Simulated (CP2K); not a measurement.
**PBE0/TZV2P-MOLOPT-PBE0-GTH (core potential) run of AlI (iodoaluminum)**

What is the vertical ionisation energy of AlI (iodoaluminum) at PBE0/TZV2P-MOLOPT-PBE0-GTH (core potential)? 

The calculation is run with CP2K 2026.2.

4 further runs of the same task are left out: 3 that didn't finish, 1 set aside as unsound or not needed.

## Step 1: The molecule

AlI has 2 atoms, charge 0, and is taken as a singlet. As SMILES, `[Al][I]`. The bond length is the measured one.

Bond lengths: Al1–I2 2.537 Å.

## Step 2: A single-point energy at PBE0/TZV2P-MOLOPT-PBE0-GTH (core potential)

Input file molecule.inp:

```
&FORCE_EVAL
   METHOD QUICKSTEP
   &DFT
      BASIS_SET_FILE_NAME BASIS_MOLOPT_UZH
      BASIS_SET_FILE_NAME BASIS_ADMM_UZH
      POTENTIAL_FILE_NAME POTENTIAL_UZH
      &QS
         METHOD GPW
         EPS_DEFAULT 1.0E-10
      &END QS
      ! plane-wave cutoff in Ry
      &MGRID
         CUTOFF 400
         REL_CUTOFF 50
         NGRIDS 4
      &END MGRID
      &POISSON
         PERIODIC NONE
         POISSON_SOLVER MULTIPOLE
      &END POISSON
      &SCF
         SCF_GUESS ATOMIC
         EPS_SCF 1.0E-06
         MAX_SCF 30
         &OT
            MINIMIZER DIIS
            PRECONDITIONER FULL_ALL
         &END OT
         &OUTER_SCF
            EPS_SCF 1.0E-06
            MAX_SCF 8
         &END OUTER_SCF
      &END SCF
      &XC
         &XC_FUNCTIONAL
            &PBE
               SCALE_X 0.75
               SCALE_C 1.0
            &END PBE
         &END XC_FUNCTIONAL
         &HF
            FRACTION 0.25
            &SCREENING
               EPS_SCHWARZ 1.0E-09
            &END SCREENING
            &MEMORY
               MAX_MEMORY 1050
            &END MEMORY
         &END HF
      &END XC
      &AUXILIARY_DENSITY_MATRIX_METHOD
         ADMM_TYPE ADMMS
         EXCH_CORRECTION_FUNC PBEX
      &END AUXILIARY_DENSITY_MATRIX_METHOD
      &PRINT
         &MOMENTS
            PERIODIC F
            REFERENCE COM
            MAX_MOMENT 1
         &END MOMENTS
         &MO_CUBES
            NLUMO 3
            NHOMO -1
            WRITE_CUBE F
         &END MO_CUBES
         &HIRSHFELD OFF
         &END HIRSHFELD
      &END PRINT
   &END DFT
   ! structure
   &SUBSYS
      ! vacuum box
      &CELL
         ABC 7 7 9.5
         PERIODIC NONE
      &END CELL
      &COORD
         Al     0.000000     0.000000     0.000000
         I      0.000000     0.000000     2.537102
      &END COORD
      &TOPOLOGY
         &CENTER_COORDINATES
         &END CENTER_COORDINATES
      &END TOPOLOGY
      &KIND Al
         BASIS_SET ORB TZV2P-MOLOPT-PBE0-GTH-q3
         BASIS_SET AUX_FIT admm-tzp-q3
         POTENTIAL GTH-PBE0-q3
      &END KIND
      &KIND I
         BASIS_SET ORB TZV2P-MOLOPT-PBE0-GTH-q7
         BASIS_SET AUX_FIT admm-tzp-q7
         POTENTIAL GTH-PBE0-q7
      &END KIND
   &END SUBSYS
&END FORCE_EVAL

&GLOBAL
   PROJECT_NAME molecule
   RUN_TYPE ENERGY
   PRINT_LEVEL MEDIUM
&END GLOBAL
```

Run with:

```bash
OMP_NUM_THREADS=1 cp2k.psmp molecule.inp > molecule.out
```

The log of the run:

```text
CP2K| version string:                                       CP2K version 2026.2
[...]
 GLOBAL| Method name                                                        CP2K
[...]
 GLOBAL| Run type                                                         ENERGY
[...]
 DFT| Spin restricted Kohn-Sham (RKS) calculation                            RKS
 DFT| Multiplicity                                                             1
[...]
 DFT| Charge                                                                   0
[...]
 FUNCTIONAL| PBE:
 QS| Method:                                                                 GPW
[...]
 QS| Density cutoff [a.u.]:                                                200.0
[...]
 QS| Relative density cutoff [a.u.]:                                        25.0
[...]
                             - Atoms:                                          2
[...]
                             - Spherical basis functions:                     58
[...]
 Number of electrons:                                                         10
[...]
     1 OT DIIS     0.15E+00    1.2     0.06739588       -13.4336703587 -1.34E+01
[...]
    10 OT DIIS     0.15E+00    1.0     0.00000078       -13.5748070604 -2.08E-10
  *** SCF run converged in    10 steps ***
[...]
  Overlap energy of the core charge distribution:               0.00000000014456
  Self energy of the core charge distribution:                -30.34520845053316
  Core Hamiltonian energy:                                      5.99838264462390
  Hartree energy:                                              13.69697821057545
  Exchange-correlation energy:                                 -2.27132948045155
  Hartree-Fock Exchange energy:                                -0.65362998480052
  Total energy:                                               -13.57480706044133
[...]
                     Mulliken Population Analysis
 #  Atom  Element  Kind  Atomic population                           Net charge
       1     Al       1          2.774367                              0.225633
       2     I        2          7.225633                             -0.225633
 # Total charge                             10.000000                  0.000000
[...]
  Dipole moment [Debye]
    X=  0.2311945E-05 Y=  0.4399776E-06 Z= -0.1787980E+01  Total=      1.7879797
[...]
 WARNING : did not converge in ot_eigensolver
 number of iterations          299  exceeded maximum
 current gradient / target gradient   3.4238246134890247E-005  /    1.0000000000000001E-005
[...]
 HOMO - LUMO gap [eV] :    4.825450
 ENERGY| Total FORCE_EVAL ( QS ) energy [hartree]            -13.574807060441326
[...]
```

Wall time 12 s (1 thread of Arm Neoverse V2, shared host); peak memory 0.55 GiB.

## Step 3: The doublet cation, same level

Input file qs.inp:

```
&GLOBAL
 PROJECT_NAME qs
 RUN_TYPE ENERGY
 PRINT_LEVEL MEDIUM
&END GLOBAL

&FORCE_EVAL
 METHOD Quickstep
 &DFT
  BASIS_SET_FILE_NAME BASIS_MOLOPT_UZH
  BASIS_SET_FILE_NAME BASIS_ADMM_UZH
  POTENTIAL_FILE_NAME POTENTIAL_UZH
  CHARGE 1
  MULTIPLICITY 2
  UKS T
  &QS
   METHOD GPW
   EPS_DEFAULT 1.0E-10
  &END QS
  &MGRID
   CUTOFF 400
   REL_CUTOFF 50
   NGRIDS 4
  &END MGRID
  &POISSON
   PERIODIC NONE
   POISSON_SOLVER MULTIPOLE
  &END POISSON
  &SCF
   SCF_GUESS ATOMIC
   EPS_SCF 1.0E-06
   MAX_SCF 30
   &OT
    MINIMIZER DIIS
    PRECONDITIONER FULL_ALL
   &END OT
   &OUTER_SCF
    EPS_SCF 1.0E-06
    MAX_SCF 5
   &END OUTER_SCF
  &END SCF
  &XC
   &XC_FUNCTIONAL
    &PBE
     SCALE_X 0.75
     SCALE_C 1.0
    &END PBE
   &END XC_FUNCTIONAL
   &HF
    FRACTION 0.25
    &SCREENING
     EPS_SCHWARZ 1.0E-09
    &END SCREENING
    &MEMORY
     MAX_MEMORY 1050
    &END MEMORY
   &END HF
  &END XC
  &AUXILIARY_DENSITY_MATRIX_METHOD
   ADMM_TYPE ADMMS
   EXCH_CORRECTION_FUNC PBEX
  &END AUXILIARY_DENSITY_MATRIX_METHOD
  &PRINT
   &MOMENTS
    PERIODIC F
    REFERENCE COM
    MAX_MOMENT 1
   &END MOMENTS
   &MO_CUBES
    NLUMO 1
    NHOMO -1
    WRITE_CUBE F
   &END MO_CUBES
   &HIRSHFELD OFF
   &END HIRSHFELD
  &END PRINT
 &END DFT
 &SUBSYS
  &CELL
   ABC 7 7 9.5
   PERIODIC NONE
  &END CELL
  &COORD
   Al     0.000000     0.000000     0.000000
   I      0.000000     0.000000     2.537102
  &END COORD
  &TOPOLOGY
   &CENTER_COORDINATES
   &END CENTER_COORDINATES
  &END TOPOLOGY
  &KIND Al
   BASIS_SET ORB TZV2P-MOLOPT-PBE0-GTH-q3
   BASIS_SET AUX_FIT admm-tzp-q3
   POTENTIAL GTH-PBE0-q3
  &END KIND
  &KIND I
   BASIS_SET ORB TZV2P-MOLOPT-PBE0-GTH-q7
   BASIS_SET AUX_FIT admm-tzp-q7
   POTENTIAL GTH-PBE0-q7
  &END KIND
 &END SUBSYS
&END FORCE_EVAL
```

Run with:

```bash
OMP_NUM_THREADS=1 cp2k.psmp -i qs.inp > qs.out 2>&1
```

The log of the run:

```text
CP2K| version string:                                       CP2K version 2026.2
[...]
 GLOBAL| Method name                                                        CP2K
[...]
 GLOBAL| Run type                                                         ENERGY
[...]
 DFT| Spin unrestricted (spin-polarized) Kohn-Sham calculation               UKS
 DFT| Multiplicity                                                             2
[...]
 DFT| Charge                                                                   1
[...]
 FUNCTIONAL| PBE:
 QS| Method:                                                                 GPW
[...]
 QS| Density cutoff [a.u.]:                                                200.0
[...]
 QS| Relative density cutoff [a.u.]:                                        25.0
[...]
                             - Atoms:                                          2
[...]
                             - Spherical basis functions:                     58
[...]
 Number of electrons:                                                          5
[...]
     1 OT DIIS     0.15E+00    2.8     0.06949623       -12.9032379554 -1.29E+01
[...]
    25 OT DIIS     0.15E+00    2.6     0.00000077       -13.2578691238 -2.74E-10
  *** SCF run converged in    25 steps ***
[...]
  Overlap energy of the core charge distribution:               0.00000000014456
  Self energy of the core charge distribution:                -30.34520845053316
  Core Hamiltonian energy:                                      5.74013807976878
  Hartree energy:                                              14.03193918602119
  Exchange-correlation energy:                                 -2.08495885363194
  Hartree-Fock Exchange energy:                                -0.59977908554861
  Total energy:                                               -13.25786912377919
[...]
                     Mulliken Population Analysis
 #  Atom  Element  Kind  Atomic population (alpha,beta) Net charge  Spin moment
       1     Al       1         1.412488     0.771525     0.815987     0.640964
       2     I        2         3.587512     3.228475     0.184013     0.359036
 # Total charge and spin        5.000000     4.000000     1.000000     1.000000
[...]
  Dipole moment [Debye]
    X=  0.3567182E-04 Y=  0.1501485E-04 Z= -0.7949317E+01  Total=      7.9493171
[...]
 HOMO - LUMO gap [eV] :    2.696292
 ENERGY| Total FORCE_EVAL ( QS ) energy [hartree]            -13.257869123779185
[...]
```

Run time: 67 s. Hardware: 1 thread of Arm Neoverse V2, shared host; peak memory 0.71 GiB.

## Step 4: What came out

At PBE0/TZV2P-MOLOPT-PBE0-GTH (core potential):

| quantity | value |
| --- | --- |
| singlet AlI: total energy | -13.57481 Eh |
| singlet AlI: dipole moment | 1.79 D |
| singlet AlI: HOMO energy | -6.52 eV |
| singlet AlI: LUMO energy | -1.70 eV |
| singlet AlI: HOMO–LUMO gap | 4.83 eV |
| doublet cation: total energy | -13.25787 Eh |
| doublet cation: HOMO energy (highest over α and β) | -13.27 eV |
| doublet cation: LUMO energy (lowest over α and β) | -10.58 eV |
| doublet cation: ⟨S²⟩ | 0.760 |
| vertical ionisation energy (to the doublet cation) | 8.624 eV |

**Reading.** Removing an electron at fixed nuclei costs 8.62 eV (832 kJ/mol). The negative HOMO energy of the first species, 6.52 eV, lies 2.10 eV below that difference.
